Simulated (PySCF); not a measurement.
# C3H4N2S2: a tour of settings, part 2 of 2

PySCF 2.14.0. Atoms count from 0.

### Step 5. TDDFT and polarisability: PBE0/6-311+G(2d,p) in chloroform

What the job is given:

```
{"job": {"kind": "uv", "xc": "PBE0", "basis": "6-311+G(2d,p)", "solvent": "chloroform", "nstates": 6, "ntriplets": 5, "tda": false, "scf": {"damp": 0.1, "guess": "vsap"}}, "charge": 0, "multiplicity": 1}
C     -2.128530     0.155432     0.089421
S     -1.189686    -1.392292    -0.046194
C      0.404139    -0.746454    -0.065842
N      0.702114     0.516994     0.003122
C      2.037483     0.657062    -0.038742
N      2.784301    -0.402907    -0.134642
S      1.846247    -1.741668    -0.184106
H     -3.177921    -0.119053     0.111320
H     -1.908578     0.777489    -0.771702
H     -1.841140     0.661625     1.004834
H      2.476993     1.636443     0.006568
```

Level: TDDFT PBE0/6-311+G(2d,p), vertical, IEF-PCM chloroform (non-equilibrium linear response), core orbitals frozen in the response.

What it wrote, cut to the lines that bear on the results:

```text
damping 0.10 in the first 6 cycles
final grid: 100592 points
cycle   1  E = -1010.5911679564  dE =  9.656e+00  |g| = 5.186e+00  |ddm| = 1.072e+02
cycle   2  E = -990.9714127249  dE =  1.962e+01  |g| = 1.068e+01  |ddm| = 1.071e+02
cycle   3  E = -972.8884142685  dE =  1.808e+01  |g| = 8.990e+00  |ddm| = 1.181e+02
cycle   4  E = -936.9771247958  dE =  3.591e+01  |g| = 1.618e+01  |ddm| = 1.213e+02
cycle   5  E = -904.6503512650  dE =  3.233e+01  |g| = 1.589e+01  |ddm| = 3.903e+01
cycle   6  E = -719.0784472014  dE =  1.856e+02  |g| = 2.188e+01  |ddm| = 5.020e+01
cycle   7  E = -582.7394373617  dE =  1.363e+02  |g| = 4.604e+01  |ddm| = 8.589e+01
cycle   8  E = -834.4176727600  dE = -2.517e+02  |g| = 2.987e+01  |ddm| = 1.123e+02
cycle   9  E = -888.5768975002  dE = -5.416e+01  |g| = 2.301e+01  |ddm| = 1.205e+02
cycle  10  E = -970.5231434945  dE = -8.195e+01  |g| = 1.412e+01  |ddm| = 5.322e+01
[... 4 cycles left out ...]
cycle  15  E = -1022.0390160991  dE = -3.330e-01  |g| = 7.197e-01  |ddm| = 1.587e+00
cycle  16  E = -1022.1397311836  dE = -1.007e-01  |g| = 2.886e-01  |ddm| = 7.556e-01
cycle  17  E = -1022.1571526891  dE = -1.742e-02  |g| = 9.067e-02  |ddm| = 3.292e-01
cycle  18  E = -1022.1587849138  dE = -1.632e-03  |g| = 2.451e-02  |ddm| = 8.358e-02
cycle  19  E = -1022.1589375036  dE = -1.526e-04  |g| = 3.908e-03  |ddm| = 2.297e-02
cycle  20  E = -1022.1589397702  dE = -2.267e-06  |g| = 2.692e-03  |ddm| = 6.158e-03
cycle  21  E = -1022.1589414581  dE = -1.688e-06  |g| = 4.740e-04  |ddm| = 2.312e-03
cycle  22  E = -1022.1589415085  dE = -5.046e-08  |g| = 2.017e-04  |ddm| = 6.532e-04
cycle  23  E = -1022.1589415178  dE = -9.242e-09  |g| = 6.034e-05  |ddm| = 2.442e-04
cycle  24  E = -1022.1589415186  dE = -8.060e-10  |g| = 1.587e-05  |ddm| = 6.448e-05
converged SCF energy = -1022.1589415186

Static polarisability (au): isotropic 109.746, principal 67.877 113.805 147.555

Singlet excitations
state   eV       nm        f      main configurations
  1   4.6721    265.4   0.25636   H->L 0.97
  2   4.9208    252.0   0.00015   H->L+1 0.97
  3   5.4454    227.7   0.00143   H-1->L 0.98
  4   5.7327    216.3   0.00147   H->L+2 0.73, H->L+3 0.14
  5   6.0635    204.5   0.00386   H->L+3 0.76, H->L+2 0.19
  6   6.0685    204.3   0.04897   H-2->L 0.74, H->L+4 0.20

Triplet excitations (Tamm-Dancoff, eV): 3.4484 4.6191 5.0363 5.0844 5.3354
```

Wall time 2 min (1 thread, shared host).

Key values: HOMO -6.79 eV, LUMO -1.29 eV; lowest singlet 4.67 eV.

### Step 6. Nuclear shieldings: BHandHLYP/pcSseg-1

Settings changed since step 5:

```diff
@@ -1,2 +1,2 @@
-{"job": {"kind": "uv", "xc": "PBE0", "basis": "6-311+G(2d,p)", "solvent": "chloroform", "nstates": 6, "ntriplets": 5, "tda": false, "scf": {"damp": 0.1, "guess": "vsap"}}, "charge": 0, "multiplicity": 1}
+{"job": {"kind": "nmr", "xc": "BHandHLYP", "basis": "pcSseg-1", "pop": true, "scf": {"damp": 0.1, "conv": 1e-08}}, "charge": 0, "multiplicity": 1}
 C     -2.128530     0.155432     0.089421
```

Method: GIAO BHandHLYP/pcSseg-1 NMR shielding, non-relativistic, gas phase.

What it wrote:

```text
damping 0.10 in the first 6 cycles
final grid: 100592 points
cycle   1  E = -1022.3215433523  dE =  1.549e+00  |g| = 4.663e-01  |ddm| = 3.387e+00
cycle   2  E = -1022.3259682510  dE = -4.425e-03  |g| = 4.888e-01  |ddm| = 7.373e-01
cycle   3  E = -1022.3044584343  dE =  2.151e-02  |g| = 5.671e-01  |ddm| = 7.841e-01
cycle   4  E = -1022.2494543222  dE =  5.500e-02  |g| = 7.513e-01  |ddm| = 1.008e+00
cycle   5  E = -1022.1730367093  dE =  7.642e-02  |g| = 9.345e-01  |ddm| = 1.285e+00
cycle   6  E = -1021.7285467058  dE =  4.445e-01  |g| = 1.656e+00  |ddm| = 2.105e+00
cycle   7  E = -1020.7150435013  dE =  1.014e+00  |g| = 2.635e+00  |ddm| = 3.177e+00
cycle   8  E = -1022.3592404399  dE = -1.644e+00  |g| = 3.014e-01  |ddm| = 2.020e+00
cycle   9  E = -1022.3661986605  dE = -6.958e-03  |g| = 2.386e-01  |ddm| = 3.729e-01
cycle  10  E = -1022.3784430462  dE = -1.224e-02  |g| = 3.135e-02  |ddm| = 2.052e-01
cycle  11  E = -1022.3786949016  dE = -2.519e-04  |g| = 1.180e-02  |ddm| = 3.505e-02
cycle  12  E = -1022.3787344581  dE = -3.956e-05  |g| = 2.209e-03  |ddm| = 1.240e-02
cycle  13  E = -1022.3787370975  dE = -2.639e-06  |g| = 6.648e-04  |ddm| = 4.243e-03
cycle  14  E = -1022.3787372775  dE = -1.800e-07  |g| = 2.445e-04  |ddm| = 1.313e-03
cycle  15  E = -1022.3787373064  dE = -2.895e-08  |g| = 8.978e-05  |ddm| = 4.797e-04
cycle  16  E = -1022.3787373092  dE = -2.760e-09  |g| = 3.227e-05  |ddm| = 1.596e-04
converged SCF energy = -1022.3787373092

GIAO shielding tensors (ppm)
atom      isotropic    diamagn.    paramagn.     s11        s22        s33       span
  0 C      164.250     249.007     -84.758    151.818    161.401    179.530     27.712
  1 S      462.888    1055.630    -592.742    176.544    460.378    751.743    575.200
  2 C      -23.975     261.822    -285.797   -106.132    -50.759     84.967    191.098
  3 N      -57.315     328.986    -386.301   -272.433   -114.024    214.512    486.945
  4 C       19.989     251.327    -231.339    -60.429     31.967     88.429    148.858
  5 N      -52.452     332.523    -384.975   -266.260    -87.232    196.135    462.395
  6 S       74.666    1056.719    -982.053   -224.959    222.001    226.958    451.917
  7 H       29.669      28.187       1.482     24.396     26.863     37.747     13.351
  8 H       28.760      30.189      -1.429     23.909     26.609     35.763     11.854
  9 H       28.763      30.194      -1.430     23.914     26.604     35.771     11.857
 10 H       23.614      28.944      -5.330     19.274     24.592     26.975      7.700
```

Run time: 50 s. Hardware: 1 thread, shared host.

Key values: σ C2 -24.0, C4 20.0, C0 164.2, S6 75, H10 23.61, H7 29.06 ppm (means over like atoms).

### Step 7. Run by run: NMR shifts

Shifts (ppm), means over like atoms, with basis size and wall time:

| run | C2 | C4 | C0 | H10 | H7 | N3 | N5 | functions | time |
| --- | --- | --- | --- | --- | --- | --- | --- | --- | --- |
| PBE0/pcSseg-1 | 199.4 | 162.6 | 22.8 | 8.26 | 2.82 | 318.0 | 312.6 | 153 | 45 s |
| BHandHLYP/pcSseg-1 | 210.6 | 166.6 | 22.3 | 8.28 | 2.83 | 324.4 | 319.5 | 153 | 50 s |

### Step 8. Run by run: electronic excitations

Excitations and ground-state properties, with basis size and wall time:

| run | lowest singlet (eV) | brightest (eV) | f | gap (eV) | α (Å³) | μ (D) | functions | time |
| --- | --- | --- | --- | --- | --- | --- | --- | --- |
| PBE0/def2-SVPD | 4.83 | 4.83 | 0.189 | 5.55 | 12.88 | 2.40 | 186 | 56 s |
| PBE0/6-311+G(2d,p) in chloroform | 4.67 | 4.67 | 0.256 | 5.50 | 16.26 | 3.05 | 229 | 2 min |

### Step 9. Results

This closing draws on all 2 parts.

```
                                                              quantity                        value
                                ¹³C shifts against TMS (PBE0/pcSseg-1)       199.4, 162.6, 22.8 ppm
¹H shifts against TMS (PBE0/pcSseg-1, means over atoms taken as alike)               8.26, 2.82 ppm
                                ³³S shifts against CS2 (PBE0/pcSseg-1)                  420, 46 ppm
                                ¹⁵N shifts against NH3 (PBE0/pcSseg-1)             318.0, 312.6 ppm
                                       lowest singlet (PBE0/def2-SVPD)  4.83 eV (257 nm), f = 0.189
                                                        lowest triplet                      3.47 eV
                       largest coupling of the table (B97-2/def2-SVPD)     ¹J(C,H) C4–H10, 244.7 Hz
                                              range of the shift of C2           199.4 to 210.6 ppm
                                           range of the lowest singlet              4.67 to 4.83 eV
```

Single values in the summary come from the first run of each kind that ended normally (PBE0/pcSseg-1; PBE0/def2-SVPD; B97-2/def2-SVPD), which need not be the best level. At PBE0/pcSseg-1: The widest tensor belongs to S1: span 541 ppm, with a paramagnetic part of -598 ppm. NICS(1)zz of -27 ppm above the planar ring from C2 marks a diatropic (aromatic) ring current. The lowest singlet, at 4.83 eV, is HOMO→LUMO 0.97 and is bright. The lowest triplet lies 1.36 eV below the lowest singlet (triplets in Tamm-Dancoff, singlets in full TDDFT). In the run at B97-2/def2-SVPD, the largest coupling of the table is C4–H10, 244.7 Hz, of which the Fermi-contact term gives 243.9 Hz. Couplings across rotatable bonds belong to this one conformer; where others are populated, the observed values are averages. Among the atoms with a shift in every run: In ppm, C2 moves most: its shift spreads over 11.1 ppm, from 199.4 (PBE0/pcSseg-1) to 210.6 (BHandHLYP/pcSseg-1). The lowest singlet runs from 4.67 eV (PBE0/6-311+G(2d,p) in chloroform) to 4.83 eV (PBE0/def2-SVPD), while the orbital gap spans 5.50 to 5.55 eV. The lowest state need not be the same one in every run. Couplings from bases without tight functions are rough.
